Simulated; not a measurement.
# RhN2: one candidate structure, part 2 of 3

Aim: relax RhN2 from this start, fluorite type (Fm-3m, No. 225), and see where it ends.

DFT PBE, scalar-relativistic, plane waves, PAW. The steps go on from the part before.

**4. The relaxation**

Input file input.yaml:

```yaml
crystal:
  lattice:
    - [0.0, 2.4307586808, 2.4307586808]
    - [2.4307586808, 0.0, 2.4307586808]
    - [2.4307586808, 2.4307586808, 0.0]
  atoms:
    - { symbol: Rh, position: [0.0, 0.0, 0.0] }
    - { symbol: "N", position: [0.25, 0.25, 0.25] }
    - { symbol: "N", position: [0.75, 0.75, 0.75] }
basis:
  ecutwfc: 420
kpoints:
  mp_grid: { grid: [16, 16, 16] }
hamiltonian:
  xc: pbe
scf:
  occupations: { method: gaussian, width: 0.1 }
output:
  forces: true
  stress: true
  eigenvalues: true
relax:
  adjacent_minimum: "off"
  f_tol: 0.01
  max_steps: 80
  cell: { stress_tol: 0.05 }
```

The run is started by

```
$ dft run input.yaml --threads 1 --pin off --max-ram 2560MiB --backend cpu --events-out ev --progress --plain --runs-dir out
```

The program printed:

```text
Warning: RAYON_NUM_THREADS=1 ignored (pool sized by the plan → 1); use --threads N
Engine: dft, x86_64-unknown-linux-gnu
Pseudopotentials: kind: paw
Pseudopotential: Rh, paw, valence charge 17, recommended cutoff 420 eV (normal), Rh.paw
Pseudopotential: N, paw, valence charge 5, recommended cutoff 420 eV (normal), N.paw
Functional definition: PBE
  parameter kappa = 0.804
  parameter beta = 0.06672455060314922
  exchange = pbe_x(kappa = kappa, mu = beta*pi^2/3)
  correlation = pbe_c(beta = beta)
Crystal: 3 atoms, lattice volume = 28.725 Å³
Basis set: ecut = 420 eV, 537 PW (Γ), exchange–correlation on 48×48×48 points (8 copies of the dense FFT grid, shifted against one another)
Bands: 18, of which v1, the nominal top of the filled ones, is band 14 counted from 1 (13 counted from 0)
Symmetry: 48 space group operations
Space group: Fm-3m (ITA 225), of the structure as read, at distance tolerance 3.1e-5 Å
k-points: 145 of 4096
Non-local potential: Rh, projectors of the file, l = 0: 3, l = 1: 2, l = 2: 2, l = 3: 1
Non-local potential: N, projectors of the file, l = 0: 2, l = 1: 2, l = 2: 1
PAW form: soft (Blöchl's): semilocal exchange-correlation on the pseudo side does not see the compensation charge
PAW one-centre angular grid: Rh, 590 points (default); XC on 64 Gauss nodes
PAW one-centre angular grid: N, 110 points (default); XC on 64 Gauss nodes
Initial density: superposition of atomic densities (neutral atoms: chi_scale 0, normalization atom), corrected by the library's trained network
Initial wavefunctions: pseudopotential atomic-orbital guess
Functional: x = pbe(κ = 0.804, μ = 0.2195149727645171), c = pbe(β = 0.06672455060314922)
SCF iter   1: F=—  HF=-7167.207557 eV  |F-HF|=—  |Δ(HF+E_count)|=         —  Δρ=1.34e-2  dr2=6.11e-2  ethr=1.77e-3  ⟨swp⟩=5.6  Hψ=12067  notcnv=0
preconditioner: auto → LDOS  [metal: Δε(μ)=0.002 eV  Ē_g=10.231 eV  σ=0.100 eV  W_gap=0.01  n_scr=14 (ndim 8)  ℏωp=30.2 eV  f_vac=0.021  D(μ)=1.65/eV (n_scr^D=14)  β→1.0]
SCF iter   2: F=—  HF=-7167.208267 eV  |F-HF|=—  |Δ(HF+E_count)|=   7.10e-4  Δρ=9.33e-3  dr2=2.31e-2  ethr=2.26e-4  ⟨swp⟩=2.8  Hψ=5902  notcnv=0  defer=19
SCF iter   3: F=—  HF=-7167.204758 eV  |F-HF|=—  |Δ(HF+E_count)|=   3.51e-3  Δρ=1.12e-3  dr2=3.64e-4  ethr=8.55e-5  ⟨swp⟩=2.8  Hψ=4662  notcnv=0  defer=19
SCF iter   4: F=—  HF=-7167.204783 eV  |F-HF|=—  |Δ(HF+E_count)|=   2.51e-5  Δρ=1.50e-4  dr2=3.02e-6  ethr=1.35e-6  ⟨swp⟩=2.4  Hψ=3460  notcnv=0  defer=19
SCF iter   5: F=—  HF=-7167.204788 eV  |F-HF|=—  |Δ(HF+E_count)|=   4.18e-6  Δρ=9.68e-6  dr2=1.52e-8  ethr=1.12e-8  ⟨swp⟩=2.2  Hψ=3899  notcnv=0  defer=19
SCF iter   6: F=-7167.204788 eV  HF=-7167.204788 eV  |F-HF|=1.66e-10  |Δ(HF+E_count)|=   1.81e-8  Δρ=1.07e-6  dr2=1.90e-10  ethr=5.64e-11  ⟨swp⟩=2.6  Hψ=9377  notcnv=0
SCF 1 converged in 6 iterations: F = -7167.204788 eV  dr2 = 1.90e-10
relax step   1: F+E_penalty+E_count = -7167.20478759 eV  Δ(F+E_penalty+E_count) = +0.000e0 eV  max|allowed force component| = 5.551e-17 eV/Å  Δτ_max = 0.0000 Å  P = -0.570 GPa  Ω = 28.725 Å³  (6 SCF iters, dr2 threshold 1.00e-7 eV, accepted)
Crystal: 3 atoms, lattice volume = 28.676 Å³
Initial density: handed on by an earlier stage of this run
Initial wavefunctions: those handed on with the density
iter 1 solved again at ethr=7.84e-7 eV; its pass at ethr=3.10e-3 eV (dr2=2.12e-4 eV) is discarded
SCF iter   1: F=—  HF=-7167.205124 eV  |F-HF|=—  |Δ(HF+E_count)|=         —  Δρ=7.89e-4  dr2=2.15e-4  ethr=7.84e-7  ⟨swp⟩=1.0  Hψ=11704  notcnv=0
preconditioner: auto → LDOS  [metal: Δε(μ)=0.010 eV  Ē_g=10.268 eV  σ=0.100 eV  W_gap=0.06  n_scr=14 (ndim 8)  ℏωp=30.2 eV  f_vac=0.028  D(μ)=1.74/eV (n_scr^D=14)  β→1.0]
SCF iter   2: F=—  HF=-7167.205101 eV  |F-HF|=—  |Δ(HF+E_count)|=   2.34e-5  Δρ=3.48e-4  dr2=2.55e-5  ethr=7.84e-7  ⟨swp⟩=1.8  Hψ=3730  notcnv=0
SCF iter   3: F=—  HF=-7167.205099 eV  |F-HF|=—  |Δ(HF+E_count)|=   1.59e-6  Δρ=8.65e-5  dr2=2.09e-6  ethr=9.46e-8  ⟨swp⟩=2.9  Hψ=4455  notcnv=0
SCF iter   4: F=-7167.205099 eV  HF=-7167.205099 eV  |F-HF|=2.56e-8  |Δ(HF+E_count)|=   2.96e-7  Δρ=1.27e-5  dr2=3.92e-8  ethr=1.11e-9  ⟨swp⟩=5.0  Hψ=11377  notcnv=0
SCF 2 converged in 4 iterations: F = -7167.205099 eV  dr2 = 3.92e-8
relax step   2: F+E_penalty+E_count = -7167.20509917 eV  Δ(F+E_penalty+E_count) = -3.116e-4 eV  max|allowed force component| = 4.379e-16 eV/Å  Δτ_max = 0.0000 Å  P = -0.101 GPa  Ω = 28.676 Å³  energy of the carried Pulay correction = +2.095e-4 eV  (4 SCF iters, dr2 threshold 3.00e-7 eV, accepted)
Crystal: 3 atoms, lattice volume = 28.665 Å³
iter 1 solved again at ethr=4.11e-8 eV; its pass at ethr=3.10e-3 eV (dr2=1.11e-5 eV) is discarded
SCF iter   1: F=—  HF=-7167.205145 eV  |F-HF|=—  |Δ(HF+E_count)|=         —  Δρ=1.79e-4  dr2=1.13e-5  ethr=4.11e-8  ⟨swp⟩=1.0  Hψ=11707  notcnv=0
preconditioner: auto → LDOS  [metal: Δε(μ)=0.008 eV  Ē_g=10.272 eV  σ=0.100 eV  W_gap=0.05  n_scr=14 (ndim 8)  ℏωp=30.2 eV  f_vac=0.028  D(μ)=1.73/eV (n_scr^D=14)  β→1.0]
SCF iter   2: F=—  HF=-7167.205147 eV  |F-HF|=—  |Δ(HF+E_count)|=   2.04e-6  Δρ=7.96e-5  dr2=1.33e-6  ethr=4.11e-8  ⟨swp⟩=1.8  Hψ=3615  notcnv=0
SCF iter   3: F=—  HF=-7167.205147 eV  |F-HF|=—  |Δ(HF+E_count)|=   7.84e-8  Δρ=2.04e-5  dr2=1.15e-7  ethr=4.91e-9  ⟨swp⟩=2.9  Hψ=4523  notcnv=0
SCF iter   4: F=-7167.205147 eV  HF=-7167.205147 eV  |F-HF|=1.44e-9  |Δ(HF+E_count)|=   1.60e-8  Δρ=2.95e-6  dr2=2.16e-9  ethr=9.41e-11  ⟨swp⟩=4.0  Hψ=8973  notcnv=0
SCF 3 converged in 4 iterations: F = -7167.205147 eV  dr2 = 2.16e-9
relax step   3: F+E_penalty+E_count = -7167.20514736 eV  Δ(F+E_penalty+E_count) = -4.819e-5 eV  max|allowed force component| = 3.762e-16 eV/Å  Δτ_max = 0.0000 Å  P = +0.002 GPa  Ω = 28.665 Å³  energy of the carried Pulay correction = +2.545e-4 eV  (4 SCF iters, dr2 threshold 2.54e-8 eV, accepted)
Initial wavefunctions: pseudopotential atomic-orbital guess (no wavefunctions were taken with the density)
iter 1 solved again at ethr=4.36e-8 eV; its pass at ethr=3.10e-3 eV (dr2=1.18e-5 eV) is discarded
SCF iter   1: F=—  HF=-7167.204896 eV  |F-HF|=—  |Δ(HF+E_count)|=         —  Δρ=1.35e-5  dr2=8.19e-9  ethr=4.36e-8  ⟨swp⟩=4.2  Hψ=20022  notcnv=0
preconditioner: auto → LDOS  [metal: Δε(μ)=0.007 eV  Ē_g=10.272 eV  σ=0.100 eV  W_gap=0.04  n_scr=14 (ndim 8)  ℏωp=30.2 eV  f_vac=0.028  D(μ)=1.73/eV (n_scr^D=14)  β→1.0]
SCF iter   2: F=—  HF=-7167.204899 eV  |F-HF|=—  |Δ(HF+E_count)|=   3.74e-6  Δρ=4.49e-6  dr2=4.13e-9  ethr=3.03e-11  ⟨swp⟩=2.7  Hψ=5129  notcnv=0
SCF iter   3: F=—  HF=-7167.204899 eV  |F-HF|=—  |Δ(HF+E_count)|=  5.66e-10  Δρ=1.10e-6  dr2=1.11e-10  ethr=1.53e-11  ⟨swp⟩=1.7  Hψ=3553  notcnv=0
SCF iter   4: F=—  HF=-7167.204899 eV  |F-HF|=—  |Δ(HF+E_count)|=  4.00e-11  Δρ=4.48e-7  dr2=5.93e-11  ethr=1.00e-12  ⟨swp⟩=6.2  Hψ=12127  notcnv=0
SCF iter   5: F=-7167.204899 eV  HF=-7167.204899 eV  |F-HF|=4.55e-12  |Δ(HF+E_count)|=  1.09e-11  Δρ=4.66e-8  dr2=1.56e-13  ethr=1.00e-12  ⟨swp⟩=4.4  Hψ=11162  notcnv=0
SCF 4 converged in 5 iterations: F = -7167.204899 eV  dr2 = 1.56e-13
relax step   4: F+E_penalty+E_count = -7167.20489926 eV  Δ(F+E_penalty+E_count) = +2.481e-4 eV  max|allowed force component| = 4.009e-16 eV/Å  Δτ_max = 0.0000 Å  P = -0.008 GPa  Ω = 28.665 Å³  stress off target by 8.08e-3 GPa  SCF on the basis re-selected at this cell (its energy is not comparable with the rows above)  (5 SCF iters)
basis re-selected at this cell: Δ(F+E_penalty+E_count) = +2.481e-4 eV, ΔP = -0.010 GPa vs the last step (what re-selecting the basis moved, of the pressure what is left beyond the Pulay correction that the steps carried, after the strain that the cell walked since its last selection, with what the two solves' SCF thresholds leave and, on support functions, any second-order correction that the steps lacked; it is no measure of the basis error at this ecutwfc). This SCF's stress stands 8.08e-3 GPa from its target on what of the cell is left free (relax.cell.stress_tol is 5.00e-2 GPa) and its largest allowed force component is 4.01e-16 eV/Å (relax.f_tol is 1.00e-2 eV/Å): within both
SCF converged after 5 iterations
Free energy (F): -7167.204899 eV
Harris-Foulkes:  -7167.204899 eV  (|F-HF|=4.55e-12)
Internal energy: -7167.196238 eV  (E = F + TS)
E sigma→0 (E₀):  -7167.200568 eV
Entropy (-TS):   -0.008662 eV (-2.887 meV/atom)
Fermi energy:    14.730893 eV
--- Per-component energies (eV) ---
  E_band       = -153.691921
  E_kinetic    = 823.352752
  E_local      = -2249.277069  (includes V_loc(G=0)·N_el)
  E_nonlocal   = 443.966568
  E_hartree    = 780.218564
  E_xc         = -339.538455
  E_vxc        = -428.051828  (∫ρ·V_xc dr)
  E_paw        = -3837.656204  (= ΣΔE_a)
  E_vpaw       = -304.120439  (= ΣTr[D̂ρ^β])
  E_aug_tail   = 0.000979  (compensation charges beyond the density's cutoff)
  E_ewald      = -2788.263373
  E_smearing   = -0.008662  (= −TS)
  E_closure    = -0.000000  (closes the sum)
  Σ components = -7167.204899   (vs F -7167.204899, Δ=0.00e0)
--- Forces (eV/Å), atoms counted from 1 ---
  atom   1  Rh     0.00000000    -0.00000000    -0.00000000
  atom   2  N     -0.00000000    -0.00000000    -0.00000000
  atom   3  N      0.00000000     0.00000000     0.00000000
  max |Σ_I F_I| component: 5.55e-17 eV/Å
--- Stress (GPa, compression-positive) ---
       -0.008077       0.000000       0.000000
        0.000000      -0.008077       0.000000
        0.000000       0.000000      -0.008077
  P = ⅓ Tr σ = -0.0081 GPa (-0.081 kbar)
--- Band table (eV; the first three rows and the last of 145) ---
  k-point 0: bands = ["-64.6711", "-32.4983", "-32.4983", "-32.4983", "-2.3010", "3.7715", "7.5559", "7.5559", "7.5559", "12.3015", "12.3015", "15.0491", "15.0491", "15.0491", "18.9697", "18.9697", "18.9697", "24.1723"]
  k-point 1: bands = ["-64.6709", "-32.5009", "-32.4987", "-32.4987", "-2.2444", "3.5947", "7.5951", "7.5951", "7.7994", "12.2329", "12.2329", "14.9096", "15.0819", "15.0819", "18.7938", "18.9143", "18.9143", "24.2912"]
  k-point 2: bands = ["-64.6704", "-32.5083", "-32.4999", "-32.4999", "-2.0786", "3.1716", "7.7075", "7.7075", "8.4168", "12.0650", "12.0650", "14.5204", "15.1294", "15.1294", "18.3169", "18.7796", "18.7796", "24.6298"]
  k-point 144: bands = ["-64.6654", "-32.5447", "-32.5447", "-32.5237", "0.6528", "0.6528", "7.9452", "8.3977", "10.8222", "10.8222", "11.0609", "13.1988", "14.3827", "15.9384", "16.5252", "16.5252", "18.8019", "26.4765"]
--- Relaxed structure (3 steps of the walk, 3 accepted, 1 SCFs on fresh bases) ---
  F+E_penalty+E_count = -7167.20489926 eV   max|allowed force component| = 4.009e-16 eV/Å   (the final SCF, on the basis selected at the relaxed cell)
  cell:  # Å, volume = 28.6653 Å³
    - [4.410681415975245e-34, 2.4290820363693855, 2.4290820363693855]
    - [2.4290820363693855, 1.033405140421637e-33, 2.4290820363693855]
    - [2.4290820363693855, 2.4290820363693855, 4.776911280839615e-34]
  atoms:
    - { symbol: Rh, position: [2.2559008343427262e-34, -1.0371641640819605e-34, -2.8088716486145415e-34] }
    - { symbol: N, position: [0.25, 0.25, 0.25] }
    - { symbol: N, position: [0.75, 0.75, 0.75] }
```

It took 15 s on 1 thread of Intel Xeon 6975P-C (Granite Rapids), shared host; peak memory 0.39 GiB.

The steps of the relaxation:

```
step  E - E(step 1) (eV/cell)  largest force component (eV/Å)  pressure (GPa)  volume (Å³)
   1                   0.0000                          0.0000           -0.57        28.72
   2                  -0.0003                          0.0000           -0.10        28.68
   3                  -0.0004                          0.0000            0.00        28.67
   4                  -0.0001                          0.0000           -0.01        28.67
```

Step 1 is the start. Step 4 repeats the geometry before it on a plane-wave basis chosen anew for that cell, so its energy need not be comparable with the rows above.

Lengths and angles in the start's conventional setting:

|  | before | after | change |
| --- | --- | --- | --- |
| a (Å) | 4.862 | 4.858 | -0.1 % |
| b (Å) | 4.862 | 4.858 | -0.1 % |
| c (Å) | 4.862 | 4.858 | -0.1 % |
| volume (Å³/atom) | 9.57 | 9.56 | -0.2 % |
| shortest distance (Å) | 2.105 | 2.104 | -0.1 % |
| space group (0.01 Å) | Fm-3m | Fm-3m | same |

Forces and stress were held to the start's 48 operations: a distortion of lower symmetry was not tested.

**5. Variant: starting moments, dr2_threshold 1.0e-05, spin_polarized true**

Input file input.yaml:

```yaml
crystal:
  lattice:
    - [0.0, 2.4290820364, 2.4290820364]
    - [2.4290820364, 0.0, 2.4290820364]
    - [2.4290820364, 2.4290820364, 0.0]
  atoms:
    - { symbol: Rh, position: [0.0, 0.0, 0.0], spin: 0.2 }
    - { symbol: "N", position: [0.25, 0.25, 0.25], spin: 0.2 }
    - { symbol: "N", position: [0.75, 0.75, 0.75], spin: 0.2 }
basis:
  ecutwfc: 420
kpoints:
  mp_grid: { grid: [16, 16, 16] }
hamiltonian:
  xc: pbe
scf:
  occupations: { method: gaussian, width: 0.1 }
  convergence: { dr2_threshold: 1.0e-05 }
output:
  forces: true
  eigenvalues: true
  stress: true
magnetization:
  spin_polarized: true
```

The run is started by

```
$ dft run input.yaml --threads 1 --pin off --max-ram 2560MiB --backend cpu --events-out ev --progress --plain --runs-dir out
```

The program printed, shortened:

```text
Warning: scf.convergence.dr2_threshold = 1e-5 eV is looser than this run's default, which is 1e-7 eV or tighter. The error in the forces grows as the threshold's square root, so leave the key out unless less accurate forces are enough
Warning: output.stress: scf.convergence.dr2_threshold = 1e-5 eV is looser than the 3e-10 eV advised for a printed stress (1e-10 eV for each atom of the cell: 3). What an SCF threshold leaves in a stress goes as its square root, and in the free energy as the threshold itself, and one [...]
Warning: RAYON_NUM_THREADS=1 ignored (pool sized by the plan → 1); use --threads N
[...]
Pseudopotentials: kind: paw
Pseudopotential: Rh, paw, valence charge 17, recommended cutoff 420 eV (normal), Rh.paw
Pseudopotential: N, paw, valence charge 5, recommended cutoff 420 eV (normal), N.paw
Functional definition: PBE
[...]
WARN: the starting moments were not kept: the SCF closed with an absolute magnetisation of 1.0e-6 μB, where they sum to 0.6 μB in size (3 sites). That is at most 0.1 of that sum. Measured as dr2_m measures the in/out step, that magnetisation stands 3.8e-13 eV from none, at or under the [...]
Free energy (F): -7167.204899 eV
[...]
E sigma→0 (E₀):  -7167.200568 eV
Entropy (-TS):   -0.008662 eV (-2.887 meV/atom)
Fermi energy:    14.730892 eV
[...]
--- Forces (eV/Å), atoms counted from 1 ---
  atom   1  Rh    -0.00000000     0.00000000     0.00000000
  atom   2  N      0.00000000    -0.00000000    -0.00000000
  atom   3  N      0.00000000     0.00000000     0.00000000
[...]
--- Stress (GPa, compression-positive) ---
       -0.008031       0.000000       0.000000
        0.000000      -0.008031      -0.000000
        0.000000       0.000000      -0.008031
  P = ⅓ Tr σ = -0.0080 GPa (-0.080 kbar)
--- Band table (eV; the first three rows and the last of 290) ---
  k-point 0 ↑: bands = ["-64.6711", "-32.4983", "-32.4983", "-32.4983", "-2.3009", "3.7715", "7.5559", "7.5559", "7.5559", "12.3015", "12.3015", "15.0491", "15.0491", "15.0491", "18.9697", "18.9697", "18.9697", "24.1723"]
[...]
```

It took 10 s on 1 thread of Intel Xeon 6975P-C (Granite Rapids), shared host; peak memory 0.42 GiB.

| run | ending | energy change | pressure (GPa) | gap (eV) | force (eV/Å) | cycles | time |
| --- | --- | --- | --- | --- | --- | --- | --- |
| step 4 | converged | 0 | 0.0 | 0.00 | 0.00 | - | 15 s |
| variant | converged | 0.0 meV/atom | 0.0 | 0.00 | 0.00 | 11 | 10 s |

With the changed spin polarisation and convergence setting the energy stays within 0.5 meV/atom: no moment survives, so both runs end on the same non-magnetic state.

**6. Stability test: the unmoved cell on a coarse mesh**

Input file input.yaml:

```yaml
crystal:
  lattice:
    - [-2.4290820364, 0.0, -2.4290820364]
    - [-2.4290820364, -2.4290820364, 0.0]
    - [-4.8581640727, 2.4290820364, 2.4290820364]
  atoms:
    - { symbol: Rh, position: [1.0, 1.0, 0.0] }
    - { symbol: Rh, position: [0.5, 0.5, 0.5] }
    - { symbol: "N", position: [0.625, 0.625, 0.125] }
    - { symbol: "N", position: [0.125, 0.125, 0.625] }
    - { symbol: "N", position: [0.875, 0.875, 0.375] }
    - { symbol: "N", position: [0.375, 0.375, 0.875] }
basis:
  ecutwfc: 420
kpoints:
  mp_grid: { grid: [12, 12, 12] }
hamiltonian:
  xc: pbe
scf:
  occupations: { method: gaussian, width: 0.1 }
output:
  forces: true
  stress: true
  eigenvalues: true
```

The run is started by

```
$ dft run input.yaml --threads 1 --pin off --max-ram 2560MiB --backend cpu --events-out ev --progress --plain --runs-dir out
```

The program printed, shortened:

```text
[...]
SCF converged after 6 iterations
Free energy (F): -14334.405762 eV
[...]
E sigma→0 (E₀):  -14334.395479 eV
Entropy (-TS):   -0.020568 eV (-3.428 meV/atom)
Fermi energy:    14.736456 eV
[...]
--- Forces (eV/Å), atoms counted from 1 ---
  atom   1  Rh    -0.00000000     0.00000000    -0.00000000
  atom   2  Rh    -0.00000000     0.00000000     0.00000000
  atom   3  N     -0.00537464     0.00537464     0.00537464
  atom   4  N     -0.00537464     0.00537464     0.00537464
  atom   5  N      0.00537464    -0.00537464    -0.00537464
  atom   6  N      0.00537464    -0.00537464    -0.00537464
[...]
--- Stress (GPa, compression-positive) ---
        0.068213      -0.021187      -0.021187
       -0.021187       0.068213       0.021187
       -0.021187       0.021187       0.068213
  P = ⅓ Tr σ = 0.0682 GPa (0.682 kbar)
--- Band table (eV; the first three rows and the last of 189) ---
[...]
```

Wall time 15 s (1 thread of Intel Xeon 6975P-C (Granite Rapids), shared host); peak memory 0.53 GiB.

The cell is 2 times the relaxed one, so that distortions of longer period can show.

(Continued in part 3 of 3.)
